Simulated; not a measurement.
# Zr2OF2: a trial structure relaxed, part 3 of 3

Aim: relax a trial structure of Zr2OF2 and see where it ends.

DFT PBE, scalar-relativistic, plane waves, PAW.

### 5 Full relaxation

The end of the coarse run is made exact in the group found at a tolerance of 0.06 Å and reduced to its primitive cell.

Contents of input.yaml:

```yaml
crystal:
  lattice:
    - [3.7044965456, 0.0, 0.0]
    - [-1.8522482728, 3.2081881167, 0.0]
    - [0.0, 0.0, 5.548774335]
  atoms:
    - { symbol: Zr, position: [0.6666666667, 0.3333333333, 0.2638358754] }
    - { symbol: Zr, position: [0.6666666667, 0.3333333333, 0.7361641246] }
    - { symbol: O, position: [0.0, 0.0, 0.5] }
    - { symbol: F, position: [0.0, 0.0, 0.0] }
    - { symbol: F, position: [0.3333333333, 0.6666666667, 0.5] }
basis:
  ecutwfc: 420
kpoints:
  mp_grid: { grid: [12, 12, 8] }
hamiltonian:
  xc: pbe
scf:
  occupations: { method: gaussian, width: 0.1 }
output:
  forces: true
  stress: true
  eigenvalues: true
relax:
  adjacent_minimum: "off"
  f_tol: 0.01
  max_steps: 80
  cell: { stress_tol: 0.05 }
```

Command:

```bash
$ dft run input.yaml --threads 1 --pin off --max-ram 2560MiB --backend cpu --events-out ev --progress --plain --runs-dir out
```

Log:

```text
Warning: RAYON_NUM_THREADS=1 ignored (pool sized by the plan → 1); use --threads N
Engine: dft, aarch64-unknown-linux-gnu
Pseudopotentials: kind: paw
Pseudopotential: Zr, paw, valence charge 12, recommended cutoff 420 eV (normal), Zr.paw
Pseudopotential: O, paw, valence charge 6, recommended cutoff 420 eV (normal), O.paw
Pseudopotential: F, paw, valence charge 7, recommended cutoff 420 eV (normal), F.paw
Functional definition: PBE
  parameter kappa = 0.804
  parameter beta = 0.06672455060314922
  exchange = pbe_x(kappa = kappa, mu = beta*pi^2/3)
  correlation = pbe_c(beta = beta)
Crystal: 5 atoms, lattice volume = 65.946 Å³
Basis set: ecut = 420 eV, 1303 PW (Γ), exchange–correlation on 50×50×80 points (8 copies of the dense FFT grid, shifted against one another)
Bands: 27, of which v1, the nominal top of the filled ones, is band 22 counted from 1 (21 counted from 0)
Symmetry: 12 space group operations
Space group: P-6m2 (ITA 187), of the structure as read, at distance tolerance 4.0e-5 Å
k-points: 95 of 1152 (time reversal used)
Non-local potential: Zr, projectors of the file, l = 0: 3, l = 1: 2, l = 2: 2, l = 3: 2
Non-local potential: O, projectors of the file, l = 0: 2, l = 1: 2, l = 2: 1
Non-local potential: F, projectors of the file, l = 0: 2, l = 1: 2, l = 2: 1
PAW form: soft (Blöchl's): semilocal exchange-correlation on the pseudo side does not see the compensation charge
PAW one-centre angular grid: Zr, 590 points (default); XC on 64 Gauss nodes
PAW one-centre angular grid: O, 110 points (default); XC on 64 Gauss nodes
PAW one-centre angular grid: F, 110 points (default); XC on 64 Gauss nodes
Initial density: superposition of atomic densities (neutral atoms: chi_scale 0, normalization atom), corrected by the library's trained network
Initial wavefunctions: pseudopotential atomic-orbital guess
Functional: x = pbe(κ = 0.804, μ = 0.2195149727645171), c = pbe(β = 0.06672455060314922)
SCF iter   1: F=—  HF=-10551.902749 eV  |F-HF|=—  |Δ(HF+E_count)|=         —  Δρ=1.80e-2  dr2=3.61e-1  ethr=1.77e-3  ⟨swp⟩=4.9  Hψ=10422  notcnv=0
preconditioner: auto → Kerker (q_TF=auto, 2.550 Å⁻¹)  [metal: Δε(μ)=0.070 eV  Ē_g=7.936 eV  σ=0.100 eV  W_gap=0.36  n_scr=22 (ndim 8)  ℏωp=22.4 eV  f_vac=0.000  D(μ)=0.61/eV (n_scr^D=2)]
SCF iter   2: F=—  HF=-10551.857062 eV  |F-HF|=—  |Δ(HF+E_count)|=   4.57e-2  Δρ=9.73e-3  dr2=1.09e-1  ethr=8.21e-4  ⟨swp⟩=2.0  Hψ=3687  notcnv=0  defer=31
SCF iter   3: F=—  HF=-10551.842135 eV  |F-HF|=—  |Δ(HF+E_count)|=   1.49e-2  Δρ=5.91e-3  dr2=6.64e-2  ethr=2.48e-4  ⟨swp⟩=2.0  Hψ=2895  notcnv=0  defer=31
SCF iter   4: F=—  HF=-10551.827563 eV  |F-HF|=—  |Δ(HF+E_count)|=   1.46e-2  Δρ=2.43e-3  dr2=5.20e-3  ethr=1.51e-4  ⟨swp⟩=2.0  Hψ=2971  notcnv=0  defer=31
SCF iter   5: F=—  HF=-10551.826647 eV  |F-HF|=—  |Δ(HF+E_count)|=   9.16e-4  Δρ=1.37e-3  dr2=1.35e-3  ethr=1.18e-5  ⟨swp⟩=2.2  Hψ=3847  notcnv=0  defer=27
SCF iter   6: F=—  HF=-10551.826446 eV  |F-HF|=—  |Δ(HF+E_count)|=   2.01e-4  Δρ=2.58e-4  dr2=5.33e-5  ethr=3.07e-6  ⟨swp⟩=2.2  Hψ=3867  notcnv=0  defer=27
SCF iter   7: F=—  HF=-10551.826632 eV  |F-HF|=—  |Δ(HF+E_count)|=   1.86e-4  Δρ=8.16e-5  dr2=3.98e-6  ethr=1.21e-7  ⟨swp⟩=2.1  Hψ=3697  notcnv=0  defer=26
SCF iter   8: F=—  HF=-10551.826632 eV  |F-HF|=—  |Δ(HF+E_count)|=   1.12e-8  Δρ=6.82e-5  dr2=2.18e-6  ethr=9.04e-9  ⟨swp⟩=2.0  Hψ=3790  notcnv=0  defer=26
SCF iter   9: F=—  HF=-10551.826631 eV  |F-HF|=—  |Δ(HF+E_count)|=   4.62e-7  Δρ=1.89e-5  dr2=2.30e-7  ethr=4.95e-9  ⟨swp⟩=2.0  Hψ=3788  notcnv=0  defer=26
SCF iter  10: F=-10551.826631 eV  HF=-10551.826631 eV  |F-HF|=5.17e-10  |Δ(HF+E_count)|=   1.71e-8  Δρ=3.49e-6  dr2=1.06e-8  ethr=2.27e-10  ⟨swp⟩=5.2  Hψ=8403  notcnv=0
SCF 1 converged in 10 iterations: F = -10551.826631 eV  dr2 = 1.06e-8
relax step   1: F+E_penalty+E_count = -10551.82663118 eV  Δ(F+E_penalty+E_count) = +0.000e0 eV  max|allowed force component| = 1.177e-1 eV/Å  Δτ_max = 0.0000 Å  P = +0.024 GPa  Ω = 65.946 Å³  (10 SCF iters, dr2 threshold 1.00e-7 eV, accepted)
Crystal: 5 atoms, lattice volume = 65.542 Å³
Basis set: ecut = 420 eV, 1267 PW (Γ), exchange–correlation on 50×50×80 points (8 copies of the dense FFT grid, shifted against one another)
Initial density: handed on by an earlier stage of this run
Initial wavefunctions: those handed on with the density
iter 1 solved again at ethr=4.37e-5 eV; its pass at ethr=3.10e-3 eV (dr2=1.92e-2 eV) is discarded
SCF iter   1: F=—  HF=-10551.830729 eV  |F-HF|=—  |Δ(HF+E_count)|=         —  Δρ=4.85e-3  dr2=1.94e-2  ethr=4.37e-5  ⟨swp⟩=1.0  Hψ=13312  notcnv=0
preconditioner: auto → Kerker (q_TF=auto, 2.553 Å⁻¹)  [metal: Δε(μ)=0.063 eV  Ē_g=7.976 eV  σ=0.100 eV  W_gap=0.34  n_scr=22 (ndim 8)  ℏωp=22.5 eV  f_vac=0.000  D(μ)=0.98/eV (n_scr^D=2)]
SCF iter   2: F=—  HF=-10551.827746 eV  |F-HF|=—  |Δ(HF+E_count)|=   2.98e-3  Δρ=2.80e-3  dr2=7.59e-3  ethr=4.37e-5  ⟨swp⟩=1.0  Hψ=2568  notcnv=0
SCF iter   3: F=—  HF=-10551.826031 eV  |F-HF|=—  |Δ(HF+E_count)|=   1.71e-3  Δρ=1.88e-3  dr2=2.45e-3  ethr=1.72e-5  ⟨swp⟩=2.2  Hψ=3946  notcnv=0
SCF iter   4: F=—  HF=-10551.825537 eV  |F-HF|=—  |Δ(HF+E_count)|=   4.94e-4  Δρ=4.36e-4  dr2=1.23e-4  ethr=5.56e-6  ⟨swp⟩=2.0  Hψ=3518  notcnv=0
SCF iter   5: F=—  HF=-10551.825716 eV  |F-HF|=—  |Δ(HF+E_count)|=   1.79e-4  Δρ=3.37e-4  dr2=7.47e-5  ethr=2.79e-7  ⟨swp⟩=2.0  Hψ=3704  notcnv=0
SCF iter   6: F=—  HF=-10551.825702 eV  |F-HF|=—  |Δ(HF+E_count)|=   1.35e-5  Δρ=7.74e-5  dr2=4.72e-6  ethr=1.70e-7  ⟨swp⟩=2.0  Hψ=3403  notcnv=0
SCF iter   7: F=—  HF=-10551.825702 eV  |F-HF|=—  |Δ(HF+E_count)|=   7.83e-7  Δρ=2.44e-5  dr2=7.17e-7  ethr=1.07e-8  ⟨swp⟩=2.8  Hψ=4173  notcnv=0
SCF iter   8: F=-10551.825702 eV  HF=-10551.825702 eV  |F-HF|=3.06e-8  |Δ(HF+E_count)|=   9.37e-8  Δρ=1.19e-5  dr2=5.65e-8  ethr=1.14e-9  ⟨swp⟩=4.5  Hψ=8544  notcnv=0
SCF 2 converged in 8 iterations: F = -10551.825702 eV  dr2 = 5.65e-8
relax step   2: F+E_penalty+E_count = -10551.82570151 eV  Δ(F+E_penalty+E_count) = +9.297e-4 eV  max|allowed force component| = 1.741e-1 eV/Å  Δτ_max = 0.0165 Å  P = +0.454 GPa  Ω = 65.542 Å³  energy of the carried Pulay correction = +1.448e-3 eV  (8 SCF iters, dr2 threshold 5.00e-7 eV, rejected (line search))
Crystal: 5 atoms, lattice volume = 65.851 Å³
iter 1 solved again at ethr=1.66e-5 eV; its pass at ethr=3.10e-3 eV (dr2=7.30e-3 eV) is discarded
SCF iter   1: F=—  HF=-10551.831096 eV  |F-HF|=—  |Δ(HF+E_count)|=         —  Δρ=2.94e-3  dr2=7.25e-3  ethr=1.66e-5  ⟨swp⟩=1.3  Hψ=13484  notcnv=0
preconditioner: auto → Kerker (q_TF=auto, 2.551 Å⁻¹)  [metal: Δε(μ)=0.023 eV  Ē_g=8.010 eV  σ=0.100 eV  W_gap=0.13  n_scr=22 (ndim 8)  ℏωp=22.4 eV  f_vac=0.000  D(μ)=1.02/eV (n_scr^D=2)]
SCF iter   2: F=—  HF=-10551.829964 eV  |F-HF|=—  |Δ(HF+E_count)|=   1.13e-3  Δρ=1.70e-3  dr2=2.85e-3  ethr=1.65e-5  ⟨swp⟩=1.0  Hψ=2567  notcnv=0
SCF iter   3: F=—  HF=-10551.829327 eV  |F-HF|=—  |Δ(HF+E_count)|=   6.37e-4  Δρ=1.15e-3  dr2=8.91e-4  ethr=6.47e-6  ⟨swp⟩=2.1  Hψ=3637  notcnv=0
SCF iter   4: F=—  HF=-10551.829135 eV  |F-HF|=—  |Δ(HF+E_count)|=   1.91e-4  Δρ=2.62e-4  dr2=4.50e-5  ethr=2.02e-6  ⟨swp⟩=2.0  Hψ=3574  notcnv=0
SCF iter   5: F=—  HF=-10551.829316 eV  |F-HF|=—  |Δ(HF+E_count)|=   1.80e-4  Δρ=2.08e-4  dr2=2.93e-5  ethr=1.02e-7  ⟨swp⟩=2.0  Hψ=3705  notcnv=0
SCF iter   6: F=—  HF=-10551.829311 eV  |F-HF|=—  |Δ(HF+E_count)|=   5.04e-6  Δρ=4.64e-5  dr2=1.74e-6  ethr=6.65e-8  ⟨swp⟩=2.0  Hψ=3264  notcnv=0
SCF iter   7: F=—  HF=-10551.829312 eV  |F-HF|=—  |Δ(HF+E_count)|=   1.12e-6  Δρ=1.39e-5  dr2=2.57e-7  ethr=3.96e-9  ⟨swp⟩=2.9  Hψ=4366  notcnv=0
SCF iter   8: F=—  HF=-10551.829312 eV  |F-HF|=—  |Δ(HF+E_count)|=   3.35e-8  Δρ=8.25e-6  dr2=2.61e-8  ethr=5.83e-10  ⟨swp⟩=2.0  Hψ=3564  notcnv=0
SCF iter   9: F=—  HF=-10551.829312 eV  |F-HF|=—  |Δ(HF+E_count)|=   2.15e-9  Δρ=4.38e-6  dr2=9.58e-9  ethr=5.94e-11  ⟨swp⟩=2.0  Hψ=3880  notcnv=0
SCF iter  10: F=—  HF=-10551.829312 eV  |F-HF|=—  |Δ(HF+E_count)|=  7.97e-10  Δρ=1.70e-6  dr2=1.67e-9  ethr=2.18e-11  ⟨swp⟩=2.4  Hψ=3295  notcnv=0
SCF iter  11: F=—  HF=-10551.829312 eV  |F-HF|=—  |Δ(HF+E_count)|=  1.26e-10  Δρ=3.66e-7  dr2=7.65e-11  ethr=3.79e-12  ⟨swp⟩=2.0  Hψ=3523  notcnv=0
SCF iter  12: F=-10551.829312 eV  HF=-10551.829312 eV  |F-HF|=5.46e-12  |Δ(HF+E_count)|=  7.28e-12  Δρ=6.94e-8  dr2=3.32e-12  ethr=1.00e-12  ⟨swp⟩=4.0  Hψ=8124  notcnv=0
SCF 3 converged in 12 iterations: F = -10551.829312 eV  dr2 = 3.32e-12
relax step   3: F+E_penalty+E_count = -10551.82931162 eV  Δ(F+E_penalty+E_count) = -2.680e-3 eV  max|allowed force component| = 9.583e-3 eV/Å  Δτ_max = 0.0065 Å  P = +0.047 GPa  Ω = 65.851 Å³  energy of the carried Pulay correction = +3.388e-4 eV  (12 SCF iters, accepted)
Crystal: 5 atoms, lattice volume = 65.863 Å³
iter 1 solved again at ethr=4.40e-8 eV; its pass at ethr=3.10e-3 eV (dr2=1.94e-5 eV) is discarded
SCF iter   1: F=—  HF=-10551.829091 eV  |F-HF|=—  |Δ(HF+E_count)|=         —  Δρ=1.41e-4  dr2=1.95e-5  ethr=4.40e-8  ⟨swp⟩=1.2  Hψ=10779  notcnv=0
preconditioner: auto → Kerker (q_TF=auto, 2.551 Å⁻¹)  [metal: Δε(μ)=0.020 eV  Ē_g=7.991 eV  σ=0.100 eV  W_gap=0.11  n_scr=22 (ndim 8)  ℏωp=22.4 eV  f_vac=0.000  D(μ)=0.97/eV (n_scr^D=2)]
SCF iter   2: F=—  HF=-10551.829271 eV  |F-HF|=—  |Δ(HF+E_count)|=   1.80e-4  Δρ=7.66e-5  dr2=6.66e-6  ethr=4.40e-8  ⟨swp⟩=2.0  Hψ=3557  notcnv=0
SCF iter   3: F=—  HF=-10551.829270 eV  |F-HF|=—  |Δ(HF+E_count)|=   1.16e-6  Δρ=5.12e-5  dr2=1.94e-6  ethr=1.51e-8  ⟨swp⟩=2.3  Hψ=4035  notcnv=0
SCF iter   4: F=—  HF=-10551.829269 eV  |F-HF|=—  |Δ(HF+E_count)|=   3.71e-7  Δρ=1.13e-5  dr2=1.19e-7  ethr=4.41e-9  ⟨swp⟩=2.0  Hψ=3378  notcnv=0
SCF iter   5: F=—  HF=-10551.829269 eV  |F-HF|=—  |Δ(HF+E_count)|=   2.08e-8  Δρ=7.14e-6  dr2=5.81e-8  ethr=2.71e-10  ⟨swp⟩=2.0  Hψ=3702  notcnv=0
SCF iter   6: F=-10551.829269 eV  HF=-10551.829269 eV  |F-HF|=2.66e-9  |Δ(HF+E_count)|=   1.18e-8  Δρ=2.62e-6  dr2=5.27e-9  ethr=2.06e-11  ⟨swp⟩=2.3  Hψ=8761  notcnv=0
SCF 4 converged in 6 iterations: F = -10551.829269 eV  dr2 = 5.27e-9
relax step   4: F+E_penalty+E_count = -10551.82926918 eV  Δ(F+E_penalty+E_count) = +4.244e-5 eV  max|allowed force component| = 9.898e-3 eV/Å  Δτ_max = 0.0005 Å  P = +0.002 GPa  Ω = 65.863 Å³  energy of the carried Pulay correction = +2.960e-4 eV  (6 SCF iters, dr2 threshold 9.08e-9 eV, accepted)
Crystal: 5 atoms, lattice volume = 65.867 Å³
iter 1 solved again at ethr=1.13e-8 eV; its pass at ethr=3.10e-3 eV (dr2=4.95e-6 eV) is discarded
SCF iter   1: F=—  HF=-10551.829081 eV  |F-HF|=—  |Δ(HF+E_count)|=         —  Δρ=7.86e-5  dr2=5.52e-6  ethr=1.13e-8  ⟨swp⟩=2.0  Hψ=13023  notcnv=0
preconditioner: auto → Kerker (q_TF=auto, 2.551 Å⁻¹)  [metal: Δε(μ)=0.020 eV  Ē_g=7.990 eV  σ=0.100 eV  W_gap=0.11  n_scr=22 (ndim 8)  ℏωp=22.4 eV  f_vac=0.000  D(μ)=0.98/eV (n_scr^D=2)]
SCF iter   2: F=—  HF=-10551.829262 eV  |F-HF|=—  |Δ(HF+E_count)|=   1.81e-4  Δρ=4.46e-5  dr2=2.10e-6  ethr=1.13e-8  ⟨swp⟩=2.0  Hψ=3867  notcnv=0
SCF iter   3: F=—  HF=-10551.829261 eV  |F-HF|=—  |Δ(HF+E_count)|=   5.17e-7  Δρ=2.75e-5  dr2=4.02e-7  ethr=4.78e-9  ⟨swp⟩=2.3  Hψ=4104  notcnv=0
SCF iter   4: F=—  HF=-10551.829261 eV  |F-HF|=—  |Δ(HF+E_count)|=   7.37e-8  Δρ=6.44e-6  dr2=3.26e-8  ethr=9.13e-10  ⟨swp⟩=2.0  Hψ=3565  notcnv=0
SCF iter   5: F=-10551.829261 eV  HF=-10551.829261 eV  |F-HF|=4.23e-9  |Δ(HF+E_count)|=   2.45e-9  Δρ=2.90e-6  dr2=6.66e-9  ethr=3.11e-11  ⟨swp⟩=4.0  Hψ=8165  notcnv=0
SCF 5 converged in 5 iterations: F = -10551.829261 eV  dr2 = 6.66e-9
relax step   5: F+E_penalty+E_count = -10551.82926138 eV  Δ(F+E_penalty+E_count) = +7.808e-6 eV  max|allowed force component| = 3.509e-4 eV/Å  Δτ_max = 0.0002 Å  P = +0.004 GPa  Ω = 65.867 Å³  energy of the carried Pulay correction = +2.815e-4 eV  (5 SCF iters, dr2 threshold 1.37e-8 eV, accepted)
Initial wavefunctions: pseudopotential atomic-orbital guess (no wavefunctions were taken with the density)
iter 1 solved again at ethr=1.07e-8 eV; its pass at ethr=3.10e-3 eV (dr2=4.72e-6 eV) is discarded
SCF iter   1: F=—  HF=-10551.828869 eV  |F-HF|=—  |Δ(HF+E_count)|=         —  Δρ=6.05e-5  dr2=1.62e-7  ethr=1.07e-8  ⟨swp⟩=3.5  Hψ=18179  notcnv=0
SCF iter   2: F=—  HF=-10551.829061 eV  |F-HF|=—  |Δ(HF+E_count)|=   1.92e-4  Δρ=3.12e-5  dr2=5.77e-8  ethr=3.67e-10  ⟨swp⟩=2.0  Hψ=4477  notcnv=0
SCF iter   3: F=—  HF=-10551.829063 eV  |F-HF|=—  |Δ(HF+E_count)|=   2.02e-6  Δρ=1.10e-5  dr2=1.34e-8  ethr=1.31e-10  ⟨swp⟩=2.0  Hψ=3607  notcnv=0
SCF iter   4: F=—  HF=-10551.829063 eV  |F-HF|=—  |Δ(HF+E_count)|=   2.25e-7  Δρ=1.04e-6  dr2=4.43e-10  ethr=3.04e-11  ⟨swp⟩=2.0  Hψ=3586  notcnv=0
SCF iter   5: F=—  HF=-10551.829063 eV  |F-HF|=—  |Δ(HF+E_count)|=  8.37e-11  Δρ=4.83e-7  dr2=1.46e-10  ethr=1.01e-12  ⟨swp⟩=2.0  Hψ=3632  notcnv=0
SCF iter   6: F=—  HF=-10551.829063 eV  |F-HF|=—  |Δ(HF+E_count)|=  1.16e-10  Δρ=3.16e-7  dr2=7.36e-11  ethr=1.00e-12  ⟨swp⟩=4.0  Hψ=8177  notcnv=0
SCF iter   7: F=-10551.829063 eV  HF=-10551.829063 eV  |F-HF|=5.46e-12  |Δ(HF+E_count)|=  1.64e-11  Δρ=8.74e-8  dr2=2.54e-12  ethr=1.00e-12  ⟨swp⟩=4.0  Hψ=8042  notcnv=0
SCF 6 converged in 7 iterations: F = -10551.829063 eV  dr2 = 2.54e-12
relax step   6: F+E_penalty+E_count = -10551.82906340 eV  Δ(F+E_penalty+E_count) = +1.980e-4 eV  max|allowed force component| = 2.916e-4 eV/Å  Δτ_max = 0.0000 Å  P = -0.002 GPa  Ω = 65.867 Å³  stress off target by 4.59e-2 GPa  SCF on the basis re-selected at this cell (its energy is not comparable with the rows above)  (7 SCF iters)
basis re-selected at this cell: Δ(F+E_penalty+E_count) = +1.980e-4 eV, ΔP = -0.006 GPa vs the last step (what re-selecting the basis moved, of the pressure what is left beyond the Pulay correction that the steps carried, after the strain that the cell walked since its last selection, with what the two solves' SCF thresholds leave and, on support functions, any second-order correction that the steps lacked; it is no measure of the basis error at this ecutwfc). This SCF's stress stands 4.59e-2 GPa from its target on what of the cell is left free (relax.cell.stress_tol is 5.00e-2 GPa) and its largest allowed force component is 2.92e-4 eV/Å (relax.f_tol is 1.00e-2 eV/Å): within both
SCF converged after 7 iterations
Free energy (F): -10551.829063 eV
Harris-Foulkes:  -10551.829063 eV  (|F-HF|=5.46e-12)
Internal energy: -10551.824182 eV  (E = F + TS)
E sigma→0 (E₀):  -10551.826623 eV
Entropy (-TS):   -0.004882 eV (-0.976 meV/atom)
Fermi energy:    13.837931 eV
--- Per-component energies (eV) ---
  E_band       = -201.122336
  E_kinetic    = 1254.005837
  E_local      = -2595.180928  (includes V_loc(G=0)·N_el)
  E_nonlocal   = 355.455161
  E_hartree    = 896.081530
  E_xc         = -556.508891
  E_vxc        = -680.513587  (∫ρ·V_xc dr)
  E_paw        = -6466.079542  (= ΣΔE_a)
  E_vpaw       = -327.058289  (= ΣTr[D̂ρ^β])
  E_aug_tail   = 0.006443  (compensation charges beyond the density's cutoff)
  E_ewald      = -3439.603792
  E_smearing   = -0.004882  (= −TS)
  E_closure    = -0.000000  (closes the sum)
  Σ components = -10551.829063   (vs F -10551.829063, Δ=0.00e0)
--- Forces (eV/Å), atoms counted from 1 ---
  atom   1  Zr     0.00000000    -0.00000000     0.00029159
  atom   2  Zr     0.00000000     0.00000000    -0.00029159
  atom   3  O      0.00000000     0.00000000     0.00000000
  atom   4  F      0.00000000    -0.00000000     0.00000000
  atom   5  F     -0.00000000     0.00000000     0.00000000
  max |Σ_I F_I| component: 2.78e-17 eV/Å
--- Stress (GPa, compression-positive) ---
        0.019831      -0.000000       0.000000
       -0.000000       0.019831       0.000000
        0.000000       0.000000      -0.045919
  P = ⅓ Tr σ = -0.0021 GPa (-0.021 kbar)
--- Band table (eV; the first three rows and the last of 95) ---
  k-point 0: bands = ["-36.7679", "-36.4994", "-15.6326", "-14.7770", "-14.7770", "-14.5398", "-14.5398", "-13.5687", "-12.2118", "-11.7139", "-4.7439", "4.7132", "5.2471", "5.2471", "6.4986", "6.4986", "6.6820", "9.1705", "9.1705", "9.9426", "10.8986", "12.4827", "13.9717", "13.9717", "14.9077", "14.9077", "15.5978"]
  k-point 1: bands = ["-36.7604", "-36.5074", "-15.5768", "-14.7700", "-14.7700", "-14.5472", "-14.5472", "-13.6592", "-12.1806", "-11.7213", "-4.7469", "4.7771", "5.2651", "5.2651", "6.4744", "6.4744", "6.6253", "9.1907", "9.1907", "9.8386", "11.1126", "12.6522", "13.9686", "13.9686", "14.9890", "14.9890", "15.5385"]
  k-point 2: bands = ["-36.7398", "-36.5292", "-15.4203", "-14.7508", "-14.7508", "-14.5673", "-14.5673", "-13.8906", "-12.1112", "-11.7419", "-4.7541", "4.9523", "5.3114", "5.3114", "6.4126", "6.4126", "6.4641", "9.2404", "9.2404", "9.6272", "11.7078", "13.0639", "13.9734", "13.9734", "15.2019", "15.2019", "15.3840"]
  k-point 94: bands = ["-36.6809", "-36.5539", "-15.0335", "-14.9017", "-14.8530", "-14.8450", "-14.7350", "-14.1600", "-11.8505", "-11.7853", "-5.2367", "4.9538", "5.8131", "6.0730", "6.0900", "6.2043", "6.7745", "8.7034", "8.9192", "11.3606", "13.7483", "14.1468", "14.2710", "14.7306", "14.7712", "15.5669", "15.7798"]
--- Relaxed structure (5 steps of the walk, 4 accepted, 1 SCFs on fresh bases) ---
  F+E_penalty+E_count = -10551.82906340 eV   max|allowed force component| = 2.916e-4 eV/Å   (the final SCF, on the basis selected at the relaxed cell)
  cell:  # Å, volume = 65.8670 Å³
    - [3.711881697259557, 1.1772889284876964e-34, 0.0]
    - [-1.8559408486297786, 3.2145838456692752, 0.0]
    - [0.0, 0.0, 5.520128886590219]
  atoms:
    - { symbol: Zr, position: [0.6666666666666666, 0.3333333333333333, 0.26261254449128] }
    - { symbol: Zr, position: [0.6666666666666666, 0.3333333333333333, 0.7373874555087204] }
    - { symbol: O, position: [-2.3684757860264052e-17, -1.4802973661453345e-17, 0.5000000000000001] }
    - { symbol: F, position: [-2.3684757860264052e-17, -1.4802973661453345e-17, 3.126318302466715e-20] }
    - { symbol: F, position: [0.3333333333333333, 0.6666666666666667, 0.5000000000000001] }
```

Run time: 2 min. Hardware: 1 thread of Arm Neoverse V1, shared host; peak memory 0.41 GiB.

Step by step:

```csv
step,energy from step 1 (eV/cell),largest force component (eV/Å),pressure (GPa),volume (Å³)
1,0.0000,0.1177,0.02,65.95
2,0.0009,0.1741,0.45,65.54
3,-0.0027,0.0096,0.05,65.85
4,-0.0026,0.0099,0.00,65.86
5,-0.0026,0.0004,0.00,65.87
6,-0.0024,0.0003,0.00,65.87
```

Step 1 is the start. Step 6 repeats the geometry before it on a plane-wave basis chosen anew for that cell, so its energy need not be comparable with the rows above. Step 2 was tried and not accepted.

|  | before | after | change |
| --- | --- | --- | --- |
| a (Å) | 3.704 | 3.712 | +0.2 % |
| b (Å) | 3.704 | 3.712 | +0.2 % |
| c (Å) | 5.549 | 5.520 | -0.5 % |
| volume (Å³/atom) | 13.19 | 13.17 | -0.1 % |
| shortest distance (Å) | 2.139 | 2.143 | +0.2 % |
| space group (0.01 Å) | P-6m2 | P-6m2 | same |

Forces and stress were held to the start's 12 operations: a distortion of lower symmetry was not tested.

### 6 Outcome

The summary covers parts 1 to 3. Changes of volume or cell count from the first structure of part 1.

| quantity | value |
| --- | --- |
| symmetry at the end (tolerance 0.05 Å) | space group P-6m2 (No. 187) |
| conventional cell | a = 3.712 Å, b = 3.712 Å, c = 5.520 Å, α = 90.00°, β = 90.00°, γ = 120.00° |
| volume | 13.17 Å³/atom |
| energy over the elements (uncorrected; H, N, O, F and Cl as molecules) | -1.60 eV/atom |
| gap on the mesh | none (metal) |

What this shows: The space group P-6m2 (No. 187) is kept, and the volume per atom shrinks by 12.0 % from the first guess. It lies below the elements, which doesn't yet make it stable: competing phases were not computed in this session. No finished test with a distortion of lower symmetry is shown, so the end may be a saddle point. Other magnetic orders were not searched.
